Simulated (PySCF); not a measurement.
# C6H6N6Pt (+2): ligand-field states

Aim: compute the ligand-field states of C6H6N6Pt (+2).

Computed with PySCF 2.14.0 and routines of our own; the level stands in each step. Atoms count from 0.

### 1 The system as given

19 atoms, charge 2, states of the metal's open shell are computed; geometry from: model geometry, bond lengths from ionic radii.

### 2 Ligand-field states: state-averaged CASSCF

What the job is given:

```
{"job": {"kind": "lf", "basis": {"metal": "x2c-TZVPall", "ligand": "x2c-SVPall"}, "nevpt": true}, "charge": 2, "metal": "Pt", "open_shell": "d8"}
Pt     0.000000     0.000000     0.000000
N      0.000000     0.000000     2.220000
C      0.000000     0.000000     3.370000
H      0.000000     0.000000     4.450000
N      0.000000     0.000000    -2.220000
C      0.000000     0.000000    -3.370000
H      0.000000     0.000000    -4.450000
N      2.220000     0.000000     0.000000
C      3.370000     0.000000     0.000000
H      4.450000     0.000000     0.000000
N     -2.220000     0.000000     0.000000
C     -3.370000     0.000000     0.000000
H     -4.450000     0.000000     0.000000
N      0.000000     2.220000     0.000000
C      0.000000     3.370000     0.000000
H      0.000000     4.450000     0.000000
N     -0.000000    -2.220000     0.000000
C     -0.000000    -3.370000     0.000000
H     -0.000000    -4.450000     0.000000
```

With the program's defaults for keys left out, this is: state-averaged CASSCF of the metal d shell, SC-NEVPT2 on the averaged canonical orbitals, state-interaction spin-orbit coupling.

Started as:

```
$ OMP_NUM_THREADS=1 python lf_run.py task.json out
```

One launch serves the whole session: the jobs run in the order shown.

Log:

```text
basis functions 279, electrons 160, active (8e, 5o)
stage 1: DIIS on the effective Fock matrix, level shift 0.30
cycle   1  E = -18967.6168891520  dE = -1.897e+04  max|g| = 1.731e+00
cycle   2  E = -18969.0696028240  dE = -1.453e+00  max|g| = 6.401e-01
cycle   3  E = -18969.2383894579  dE = -1.688e-01  max|g| = 4.013e-01
cycle   4  E = -18969.5008117900  dE = -2.624e-01  max|g| = 8.566e-02
cycle   5  E = -18969.5469156562  dE = -4.610e-02  max|g| = 4.768e-02
cycle   6  E = -18969.5521597329  dE = -5.244e-03  max|g| = 2.878e-02
cycle   7  E = -18969.5539607569  dE = -1.801e-03  max|g| = 7.123e-03
cycle   8  E = -18969.5544567613  dE = -4.960e-04  max|g| = 2.869e-03
cycle   9  E = -18969.5544967004  dE = -3.994e-05  max|g| = 1.535e-03
cycle  10  E = -18969.5545069625  dE = -1.026e-05  max|g| = 1.254e-03
cycle  11  E = -18969.5545147902  dE = -7.828e-06  max|g| = 7.231e-04
cycle  12  E = -18969.5545166635  dE = -1.873e-06  max|g| = 4.860e-04
cycle  13  E = -18969.5545175349  dE = -8.714e-07  max|g| = 3.012e-04
cycle  14  E = -18969.5545177620  dE = -2.271e-07  max|g| = 2.162e-04
cycle  15  E = -18969.5545178694  dE = -1.074e-07  max|g| = 1.674e-04
cycle  16  E = -18969.5545179371  dE = -6.775e-08  max|g| = 1.218e-04
cycle  17  E = -18969.5545179660  dE = -2.887e-08  max|g| = 9.680e-05
cycle  18  E = -18969.5545179825  dE = -1.649e-08  max|g| = 8.116e-05
cycle  19  E = -18969.5545179927  dE = -1.025e-08  max|g| = 6.444e-05
cycle  20  E = -18969.5545179998  dE = -7.076e-09  max|g| = 5.503e-05
cycle  21  E = -18969.5545180045  dE = -4.657e-09  max|g| = 4.374e-05
cycle  22  E = -18969.5545180077  dE = -3.285e-09  max|g| = 3.422e-05
cycle  23  E = -18969.5545180101  dE = -2.405e-09  max|g| = 2.803e-05
cycle  24  E = -18969.5545180118  dE = -1.692e-09  max|g| = 2.328e-05
cycle  25  E = -18969.5545180130  dE = -1.164e-09  max|g| = 1.951e-05
cycle  26  E = -18969.5545180138  dE = -7.749e-10  max|g| = 1.650e-05
cycle  27  E = -18969.5545180143  dE = -5.311e-10  max|g| = 1.440e-05
cycle  28  E = -18969.5545180147  dE = -3.747e-10  max|g| = 1.322e-05
cycle  29  E = -18969.5545180150  dE = -2.801e-10  max|g| = 1.166e-05
cycle  30  E = -18969.5545180152  dE = -2.146e-10  max|g| = 1.022e-05
cycle  31  E = -18969.5545180153  dE = -1.673e-10  max|g| = 8.537e-06
converged average energy = -18969.5545180153

 mult deg   label        CASSCF/cm-1   NEVPT2/cm-1
   3   1   3A2g                0.0           0.0
   1   2   1Eg             12174.9        9982.3
   1   1   1A1g            22166.5       18780.9
   3   3   3T2g            20484.4       23746.5
   3   3   3T1g            28230.6       30345.0
   1   3   1T2g            32199.5       33691.0
   1   3   1T1g            35598.6       36644.0
   3   3   3T1g            44511.2       49514.2
   1   2   1Eg             54257.1       58933.1
   1   3   1T2g            54432.7       59084.1
   1   1   1A1g            73100.7       73958.6

spin-orbit levels / cm-1
      0.00  x3  3A2g 0.94 3T2g 0.05
   9104.81  x2  1Eg 0.88 3T2g 0.09
  17766.05  x1  1A1g 0.81 3T1g 0.19
  22110.64  x2  3T2g 0.69 3T1g 0.26 1Eg 0.03
  22365.10  x3  3T2g 0.80 3T1g 0.13 1T1g 0.05
  25101.08  x3  3T2g 0.70 3T1g 0.16 1T2g 0.09
  27724.80  x1  3T2g 1.00
  32381.23  x3  3T1g 0.78 3T2g 0.17 1T1g 0.04
  32485.51  x1  3T1g 0.75 1A1g 0.19 3T1g 0.06
  32794.84  x3  3T1g 0.53 3T2g 0.21 1T2g 0.15
  35091.60  x2  3T1g 0.65 3T2g 0.18 1Eg 0.09
  35296.28  x3  1T2g 0.65 3T1g 0.29 3T1g 0.05
  39300.53  x3  1T1g 0.89 3T1g 0.08
  48889.25  x1  3T1g 0.86 1A1g 0.09 3T1g 0.04
  51759.80  x3  3T1g 0.96
  53159.44  x2  3T1g 0.90 1Eg 0.05 3T2g 0.04
  53661.66  x3  3T1g 0.75 1T2g 0.13 1T2g 0.09
  62589.90  x2  1Eg 0.91 3T1g 0.05 3T1g 0.03
  63040.57  x3  1T2g 0.85 3T1g 0.12
  79014.99  x1  1A1g 0.90 3T1g 0.08
```

Run time: 1.8 min. Hardware: 1 thread of Intel Xeon Platinum 8488C, shared host; peak memory 0.98 GiB.

Warnings kept with the result: strongly covalent, metal-shell active space is small for this complex.

Key values:

| quantity | value |
| --- | --- |
| spin-orbit constant ζ | 4297 cm⁻¹ |

Powder susceptibility:

| T (K) | χT (cm³ K/mol) | μ(eff) |
| --- | --- | --- |
| 2 | 1.497 | 3.46 |
| 5 | 1.498 | 3.46 |
| 10 | 1.498 | 3.46 |
| 20 | 1.498 | 3.46 |
| 30 | 1.499 | 3.46 |
| 50 | 1.500 | 3.46 |
| 75 | 1.502 | 3.46 |
| 100 | 1.503 | 3.47 |
| 150 | 1.506 | 3.47 |
| 200 | 1.509 | 3.47 |
| 250 | 1.512 | 3.48 |
| 300 | 1.515 | 3.48 |

### 3 Ligand-field states: state-averaged CASSCF (bond length × 0.92)

What the job is given:

```
{"job": {"kind": "lf", "basis": {"metal": "x2c-TZVPall", "ligand": "x2c-SVPall"}, "nevpt": true, "reuse": true}, "charge": 2, "metal": "Pt", "open_shell": "d8"}
Pt     0.000000     0.000000     0.000000
N      0.000000     0.000000     2.042400
C      0.000000     0.000000     3.192400
H      0.000000     0.000000     4.272400
N      0.000000     0.000000    -2.042400
C      0.000000     0.000000    -3.192400
H      0.000000     0.000000    -4.272400
N      2.042400     0.000000     0.000000
C      3.192400     0.000000     0.000000
H      4.272400     0.000000     0.000000
N     -2.042400     0.000000     0.000000
C     -3.192400     0.000000     0.000000
H     -4.272400     0.000000     0.000000
N      0.000000     2.042400     0.000000
C      0.000000     3.192400     0.000000
H      0.000000     4.272400     0.000000
N     -0.000000    -2.042400     0.000000
C     -0.000000    -3.192400     0.000000
H     -0.000000    -4.272400     0.000000
```

Method: state-averaged CASSCF of the metal d shell, SC-NEVPT2 on the averaged canonical orbitals, state-interaction spin-orbit coupling.

Log:

```text
basis functions 279, electrons 160, active (8e, 5o)
start from the orbitals of the previous structure
stage 1: DIIS on the effective Fock matrix, level shift 0.30
cycle   1  E = -18957.8815408218  dE = -1.896e+04  max|g| = 1.815e+02
cycle   2  E = -18969.0384156058  dE = -1.116e+01  max|g| = 8.430e-01
cycle   3  E = -18969.3429554559  dE = -3.045e-01  max|g| = 1.926e-01
cycle   4  E = -18969.3905562461  dE = -4.760e-02  max|g| = 5.631e-02
cycle   5  E = -18969.3931565167  dE = -2.600e-03  max|g| = 1.592e-02
cycle   6  E = -18969.3940679456  dE = -9.114e-04  max|g| = 6.918e-03
cycle   7  E = -18969.3941737684  dE = -1.058e-04  max|g| = 3.368e-03
cycle   8  E = -18969.3941932448  dE = -1.948e-05  max|g| = 1.476e-03
cycle   9  E = -18969.3941980003  dE = -4.755e-06  max|g| = 5.828e-04
cycle  10  E = -18969.3941990793  dE = -1.079e-06  max|g| = 2.538e-04
cycle  11  E = -18969.3941992220  dE = -1.427e-07  max|g| = 1.347e-04
cycle  12  E = -18969.3941992560  dE = -3.399e-08  max|g| = 6.332e-05
cycle  13  E = -18969.3941992635  dE = -7.512e-09  max|g| = 3.064e-05
cycle  14  E = -18969.3941992656  dE = -2.135e-09  max|g| = 1.453e-05
cycle  15  E = -18969.3941992660  dE = -4.293e-10  max|g| = 6.412e-06
converged average energy = -18969.3941992660

 mult deg   label        CASSCF/cm-1   NEVPT2/cm-1
   3   1   3A2g                0.0           0.0
   1   2   1Eg             11642.9        9100.6
   1   1   1A1g            22118.8       17420.5
   3   3   3T2g            34321.9       38603.5
   3   3   3T1g            42219.1       44648.0
   1   3   1T2g            44980.1       47482.5
   1   3   1T1g            48172.2       49988.0
   3   3   3T1g            70985.0       78611.1
   1   2   1Eg             80653.8       87354.9
   1   3   1T2g            80710.8       87402.5
   1   1   1A1g            97157.7      100090.9

spin-orbit levels / cm-1
      0.00  x3  3A2g 0.97
   8772.35  x2  1Eg 0.96
  17170.16  x1  1A1g 0.95 3T1g 0.05
  36747.52  x2  3T2g 0.78 3T1g 0.20
  37162.20  x3  3T2g 0.85 3T1g 0.09 1T1g 0.05
  39227.42  x3  3T2g 0.72 3T1g 0.18 1T2g 0.08
  41785.96  x1  3T2g 1.00
  45672.49  x3  3T1g 0.61 3T2g 0.24 1T2g 0.12
  46495.17  x3  3T1g 0.83 3T2g 0.12 1T1g 0.04
  46732.09  x1  3T1g 0.92 1A1g 0.05
  47342.22  x2  3T1g 0.76 3T2g 0.18 1Eg 0.03
  49326.02  x3  1T2g 0.77 3T1g 0.20
  51918.01  x3  1T1g 0.90 3T1g 0.07
  75972.12  x1  3T1g 0.92 1A1g 0.07
  79181.71  x3  3T1g 0.98
  81385.59  x3  3T1g 0.84 1T2g 0.13
  81470.84  x2  3T1g 0.90 1Eg 0.08
  90074.12  x2  1Eg 0.90 3T1g 0.07
  90407.64  x3  1T2g 0.86 3T1g 0.12
 103802.65  x1  1A1g 0.92 3T1g 0.07
```

Wall time 55 s (1 thread of Intel Xeon Platinum 8488C, shared host); peak memory 0.96 GiB.

Warnings kept with the result: strongly covalent, metal-shell active space is small for this complex.

Key values:

| quantity | value |
| --- | --- |
| spin-orbit constant ζ | 4162 cm⁻¹ |

Powder susceptibility:

| T (K) | χT (cm³ K/mol) | μ(eff) |
| --- | --- | --- |
| 2 | 1.271 | 3.19 |
| 20 | 1.272 | 3.19 |
| 100 | 1.274 | 3.19 |
| 300 | 1.280 | 3.20 |

### 4 Ligand-field states: state-averaged CASSCF (bond length × 0.95)

What the job is given:

```
{"job": {"kind": "lf", "basis": {"metal": "x2c-TZVPall", "ligand": "x2c-SVPall"}, "nevpt": true, "reuse": true}, "charge": 2, "metal": "Pt", "open_shell": "d8"}
Pt     0.000000     0.000000     0.000000
N      0.000000     0.000000     2.109000
C      0.000000     0.000000     3.259000
H      0.000000     0.000000     4.339000
N      0.000000     0.000000    -2.109000
C      0.000000     0.000000    -3.259000
H      0.000000     0.000000    -4.339000
N      2.109000     0.000000     0.000000
C      3.259000     0.000000     0.000000
H      4.339000     0.000000     0.000000
N     -2.109000     0.000000     0.000000
C     -3.259000     0.000000     0.000000
H     -4.339000     0.000000     0.000000
N      0.000000     2.109000     0.000000
C      0.000000     3.259000     0.000000
H      0.000000     4.339000     0.000000
N     -0.000000    -2.109000     0.000000
C     -0.000000    -3.259000     0.000000
H     -0.000000    -4.339000     0.000000
```

With the program's defaults for keys left out, this is: state-averaged CASSCF of the metal d shell, SC-NEVPT2 on the averaged canonical orbitals, state-interaction spin-orbit coupling.

Log:

```text
basis functions 279, electrons 160, active (8e, 5o)
start from the orbitals of the previous structure
stage 1: DIIS on the effective Fock matrix, level shift 0.30
cycle   1  E = -18966.6425223913  dE = -1.897e+04  max|g| = 9.220e+01
cycle   2  E = -18969.4101801964  dE = -2.768e+00  max|g| = 4.359e-01
cycle   3  E = -18969.4674908211  dE = -5.731e-02  max|g| = 6.365e-02
cycle   4  E = -18969.4714292943  dE = -3.938e-03  max|g| = 2.480e-02
cycle   5  E = -18969.4722809650  dE = -8.517e-04  max|g| = 5.379e-03
cycle   6  E = -18969.4723885262  dE = -1.076e-04  max|g| = 2.312e-03
cycle   7  E = -18969.4724056108  dE = -1.708e-05  max|g| = 1.198e-03
cycle   8  E = -18969.4724089760  dE = -3.365e-06  max|g| = 5.727e-04
cycle   9  E = -18969.4724097901  dE = -8.141e-07  max|g| = 2.671e-04
cycle  10  E = -18969.4724099559  dE = -1.658e-07  max|g| = 1.162e-04
cycle  11  E = -18969.4724099809  dE = -2.506e-08  max|g| = 5.081e-05
cycle  12  E = -18969.4724099853  dE = -4.380e-09  max|g| = 2.105e-05
cycle  13  E = -18969.4724099861  dE = -7.967e-10  max|g| = 9.020e-06
converged average energy = -18969.4724099861

 mult deg   label        CASSCF/cm-1   NEVPT2/cm-1
   3   1   3A2g                0.0           0.0
   1   2   1Eg             11868.5        9474.6
   1   1   1A1g            22231.0       18051.4
   3   3   3T2g            28317.5       32248.4
   3   3   3T1g            36253.4       38553.9
   1   3   1T2g            39449.3       41595.6
   1   3   1T1g            42703.7       44269.4
   3   3   3T1g            59387.7       66135.4
   1   2   1Eg             69193.7       75197.0
   1   3   1T2g            69302.8       75290.3
   1   1   1A1g            86616.5       88849.3

spin-orbit levels / cm-1
      0.00  x3  3A2g 0.96
   8993.24  x2  1Eg 0.94 3T2g 0.04
  17638.57  x1  1A1g 0.92 3T1g 0.08
  30435.61  x2  3T2g 0.76 3T1g 0.22
  30828.94  x3  3T2g 0.84 3T1g 0.10 1T1g 0.05
  33109.07  x3  3T2g 0.72 3T1g 0.17 1T2g 0.08
  35708.47  x1  3T2g 1.00
  40034.32  x3  3T1g 0.60 3T2g 0.23 1T2g 0.12
  40481.37  x3  3T1g 0.82 3T2g 0.14 1T1g 0.04
  40615.99  x1  3T1g 0.88 1A1g 0.08
  41893.04  x2  3T1g 0.73 3T2g 0.18 1Eg 0.05
  43417.38  x3  1T2g 0.75 3T1g 0.22
  46441.32  x3  1T1g 0.90 3T1g 0.07
  64096.45  x1  3T1g 0.90 1A1g 0.08
  67243.88  x3  3T1g 0.98
  69308.02  x2  3T1g 0.91 1Eg 0.07
  69341.37  x3  3T1g 0.82 1T2g 0.13 1T2g 0.04
  78227.85  x2  1Eg 0.91 3T1g 0.06 3T1g 0.03
  78630.10  x3  1T2g 0.86 3T1g 0.12
  93027.46  x1  1A1g 0.91 3T1g 0.07
```

Wall time 49 s (1 thread of Intel Xeon Platinum 8488C, shared host); peak memory 0.98 GiB.

Warnings kept with the result: strongly covalent, metal-shell active space is small for this complex.

Key values:

| quantity | value |
| --- | --- |
| spin-orbit constant ζ | 4221 cm⁻¹ |

Powder susceptibility:

| T (K) | χT (cm³ K/mol) | μ(eff) |
| --- | --- | --- |
| 2 | 1.345 | 3.28 |
| 20 | 1.346 | 3.28 |
| 100 | 1.349 | 3.28 |
| 300 | 1.356 | 3.29 |

### 5 Ligand-field states: state-averaged CASSCF (bond length × 0.98)

What the job is given:

```
{"job": {"kind": "lf", "basis": {"metal": "x2c-TZVPall", "ligand": "x2c-SVPall"}, "nevpt": true, "reuse": true}, "charge": 2, "metal": "Pt", "open_shell": "d8"}
Pt     0.000000     0.000000     0.000000
N      0.000000     0.000000     2.175600
C      0.000000     0.000000     3.325600
H      0.000000     0.000000     4.405600
N      0.000000     0.000000    -2.175600
C      0.000000     0.000000    -3.325600
H      0.000000     0.000000    -4.405600
N      2.175600     0.000000     0.000000
C      3.325600     0.000000     0.000000
H      4.405600     0.000000     0.000000
N     -2.175600     0.000000     0.000000
C     -3.325600     0.000000     0.000000
H     -4.405600     0.000000     0.000000
N      0.000000     2.175600     0.000000
C      0.000000     3.325600     0.000000
H      0.000000     4.405600     0.000000
N     -0.000000    -2.175600     0.000000
C     -0.000000    -3.325600     0.000000
H     -0.000000    -4.405600     0.000000
```

Method: state-averaged CASSCF of the metal d shell, SC-NEVPT2 on the averaged canonical orbitals, state-interaction spin-orbit coupling.

Log:

```text
basis functions 279, electrons 160, active (8e, 5o)
start from the orbitals of the previous structure
stage 1: DIIS on the effective Fock matrix, level shift 0.30
cycle   1  E = -18967.6921160870  dE = -1.897e+04  max|g| = 6.993e+01
cycle   2  E = -18969.4830364839  dE = -1.791e+00  max|g| = 3.544e-01
cycle   3  E = -18969.5240996662  dE = -4.106e-02  max|g| = 5.456e-02
cycle   4  E = -18969.5270823050  dE = -2.983e-03  max|g| = 1.779e-02
cycle   5  E = -18969.5275966049  dE = -5.143e-04  max|g| = 4.439e-03
cycle   6  E = -18969.5276704098  dE = -7.380e-05  max|g| = 2.200e-03
cycle   7  E = -18969.5276836127  dE = -1.320e-05  max|g| = 1.166e-03
cycle   8  E = -18969.5276865063  dE = -2.894e-06  max|g| = 5.256e-04
cycle   9  E = -18969.5276870629  dE = -5.567e-07  max|g| = 2.355e-04
cycle  10  E = -18969.5276871553  dE = -9.241e-08  max|g| = 9.774e-05
cycle  11  E = -18969.5276871733  dE = -1.796e-08  max|g| = 4.377e-05
cycle  12  E = -18969.5276871765  dE = -3.201e-09  max|g| = 1.846e-05
cycle  13  E = -18969.5276871772  dE = -6.949e-10  max|g| = 7.120e-06
converged average energy = -18969.5276871772

 mult deg   label        CASSCF/cm-1   NEVPT2/cm-1
   3   1   3A2g                0.0           0.0
   1   2   1Eg             12062.4        9796.7
   1   1   1A1g            22228.0       18539.7
   3   3   3T2g            23324.0       26857.6
   3   3   3T1g            31188.1       33365.3
   1   3   1T2g            34834.7       36588.7
   1   3   1T1g            38170.3       39431.5
   3   3   3T1g            49854.1       55580.1
   1   2   1Eg             59669.7       64881.7
   1   3   1T2g            59820.2       65010.8
   1   1   1A1g            77957.5       79375.2

spin-orbit levels / cm-1
      0.00  x3  3A2g 0.95 3T2g 0.04
   9103.08  x2  1Eg 0.91 3T2g 0.06
  17838.13  x1  1A1g 0.87 3T1g 0.13
  25130.17  x2  3T2g 0.72 3T1g 0.24
  25460.79  x3  3T2g 0.82 3T1g 0.12 1T1g 0.05
  27998.27  x3  3T2g 0.71 3T1g 0.16 1T2g 0.08
  30619.88  x1  3T2g 1.00
  35359.47  x3  3T1g 0.80 3T2g 0.16 1T1g 0.04
  35397.02  x3  3T1g 0.57 3T2g 0.22 1T2g 0.13
  35432.03  x1  3T1g 0.82 1A1g 0.13 3T1g 0.05
  37496.15  x2  3T1g 0.69 3T2g 0.18 1Eg 0.07
  38313.54  x3  1T2g 0.70 3T1g 0.25 3T1g 0.04
  41882.05  x3  1T1g 0.90 3T1g 0.08
  54326.58  x1  3T1g 0.88 1A1g 0.09 3T1g 0.03
  57336.59  x3  3T1g 0.97
  59048.10  x2  3T1g 0.91 1Eg 0.05 3T2g 0.03
  59309.27  x3  3T1g 0.78 1T2g 0.13 1T2g 0.07
  68270.64  x2  1Eg 0.91 3T1g 0.04 3T1g 0.04
  68713.41  x3  1T2g 0.85 3T1g 0.12
  84067.92  x1  1A1g 0.91 3T1g 0.07
```

It took 49 s on 1 thread of Intel Xeon Platinum 8488C, shared host; peak memory 0.97 GiB.

Warnings kept with the result: strongly covalent, metal-shell active space is small for this complex.

From this job:

| quantity | value |
| --- | --- |
| spin-orbit constant ζ | 4270 cm⁻¹ |

Powder susceptibility:

| T (K) | χT (cm³ K/mol) | μ(eff) |
| --- | --- | --- |
| 2 | 1.432 | 3.38 |
| 20 | 1.433 | 3.38 |
| 100 | 1.437 | 3.39 |
| 300 | 1.447 | 3.40 |

### 6 Ligand-field states: state-averaged CASSCF (bond length × 1.02)

What the job is given:

```
{"job": {"kind": "lf", "basis": {"metal": "x2c-TZVPall", "ligand": "x2c-SVPall"}, "nevpt": true, "reuse": true}, "charge": 2, "metal": "Pt", "open_shell": "d8"}
Pt     0.000000     0.000000     0.000000
N      0.000000     0.000000     2.264400
C      0.000000     0.000000     3.414400
H      0.000000     0.000000     4.494400
N      0.000000     0.000000    -2.264400
C      0.000000     0.000000    -3.414400
H      0.000000     0.000000    -4.494400
N      2.264400     0.000000     0.000000
C      3.414400     0.000000     0.000000
H      4.494400     0.000000     0.000000
N     -2.264400     0.000000     0.000000
C     -3.414400     0.000000     0.000000
H     -4.494400     0.000000     0.000000
N      0.000000     2.264400     0.000000
C      0.000000     3.414400     0.000000
H      0.000000     4.494400     0.000000
N     -0.000000    -2.264400     0.000000
C     -0.000000    -3.414400     0.000000
H     -0.000000    -4.494400     0.000000
```

With the program's defaults for keys left out, this is: state-averaged CASSCF of the metal d shell, SC-NEVPT2 on the averaged canonical orbitals, state-interaction spin-orbit coupling.

Log:

```text
basis functions 279, electrons 160, active (8e, 5o)
start from the orbitals of the previous structure
stage 1: DIIS on the effective Fock matrix, level shift 0.30
cycle   1  E = -18967.6499021003  dE = -1.897e+04  max|g| = 6.463e+01
cycle   2  E = -18969.5192729542  dE = -1.869e+00  max|g| = 3.644e-01
cycle   3  E = -18969.5699551735  dE = -5.068e-02  max|g| = 6.425e-02
cycle   4  E = -18969.5740321699  dE = -4.077e-03  max|g| = 1.848e-02
cycle   5  E = -18969.5747185470  dE = -6.864e-04  max|g| = 5.691e-03
cycle   6  E = -18969.5748275233  dE = -1.090e-04  max|g| = 2.937e-03
cycle   7  E = -18969.5748470526  dE = -1.953e-05  max|g| = 1.488e-03
cycle   8  E = -18969.5748514239  dE = -4.371e-06  max|g| = 6.721e-04
cycle   9  E = -18969.5748521773  dE = -7.534e-07  max|g| = 3.072e-04
cycle  10  E = -18969.5748523232  dE = -1.458e-07  max|g| = 1.310e-04
cycle  11  E = -18969.5748523498  dE = -2.668e-08  max|g| = 5.664e-05
cycle  12  E = -18969.5748523542  dE = -4.333e-09  max|g| = 2.418e-05
cycle  13  E = -18969.5748523558  dE = -1.637e-09  max|g| = 1.002e-05
cycle  14  E = -18969.5748523561  dE = -2.692e-10  max|g| = 4.385e-06
converged average energy = -18969.5748523561

 mult deg   label        CASSCF/cm-1   NEVPT2/cm-1
   3   1   3A2g                0.0           0.0
   1   2   1Eg             12274.0       10150.4
   1   1   1A1g            22060.9       18968.1
   3   3   3T2g            17987.7       20987.5
   3   3   3T1g            25554.5       27647.4
   1   3   1T2g            29872.1       31115.7
   1   3   1T1g            33341.6       34178.5
   3   3   3T1g            39890.2       44164.8
   1   2   1Eg             49502.0       53661.7
   1   3   1T2g            49702.4       53832.1
   1   1   1A1g            68889.3       69198.0

spin-orbit levels / cm-1
      0.00  x3  3A2g 0.92 3T2g 0.06
   9045.49  x2  1Eg 0.84 3T2g 0.12
  17490.59  x1  1A1g 0.72 3T1g 0.27
  19487.88  x2  3T2g 0.66 3T1g 0.28 1Eg 0.05
  19625.36  x3  3T2g 0.78 3T1g 0.15 1T1g 0.05
  22580.96  x3  3T2g 0.69 3T1g 0.16 1T2g 0.09
  25193.26  x1  3T2g 1.00
  29728.42  x3  3T1g 0.76 3T2g 0.19 1T1g 0.04
  29986.21  x1  3T1g 0.65 1A1g 0.27 3T1g 0.07
  30531.80  x3  3T1g 0.45 3T2g 0.21 1T2g 0.19
  32565.03  x3  1T2g 0.57 3T1g 0.37 3T1g 0.05
  33073.65  x2  3T1g 0.61 3T2g 0.18 1Eg 0.11
  37056.30  x3  1T1g 0.89 3T1g 0.08
  44239.71  x1  3T1g 0.84 1A1g 0.10 3T1g 0.05
  46935.21  x3  3T1g 0.95 1T1g 0.03
  47965.08  x2  3T1g 0.89 3T2g 0.05 1Eg 0.04
  48798.99  x3  3T1g 0.70 1T2g 0.14 1T2g 0.13
  57612.47  x2  1Eg 0.91 3T1g 0.07
  58049.43  x3  1T2g 0.84 3T1g 0.12 3T2g 0.03
  74628.90  x1  1A1g 0.89 3T1g 0.08
```

Run time: 51 s. Hardware: 1 thread of Intel Xeon Platinum 8488C, shared host; peak memory 0.95 GiB.

From this job:

| quantity | value |
| --- | --- |
| spin-orbit constant ζ | 4321 cm⁻¹ |

Powder susceptibility:

| T (K) | χT (cm³ K/mol) | μ(eff) |
| --- | --- | --- |
| 2 | 1.568 | 3.54 |
| 20 | 1.569 | 3.54 |
| 100 | 1.575 | 3.55 |
| 300 | 1.589 | 3.56 |

(Part 1 of 2 ends here.)
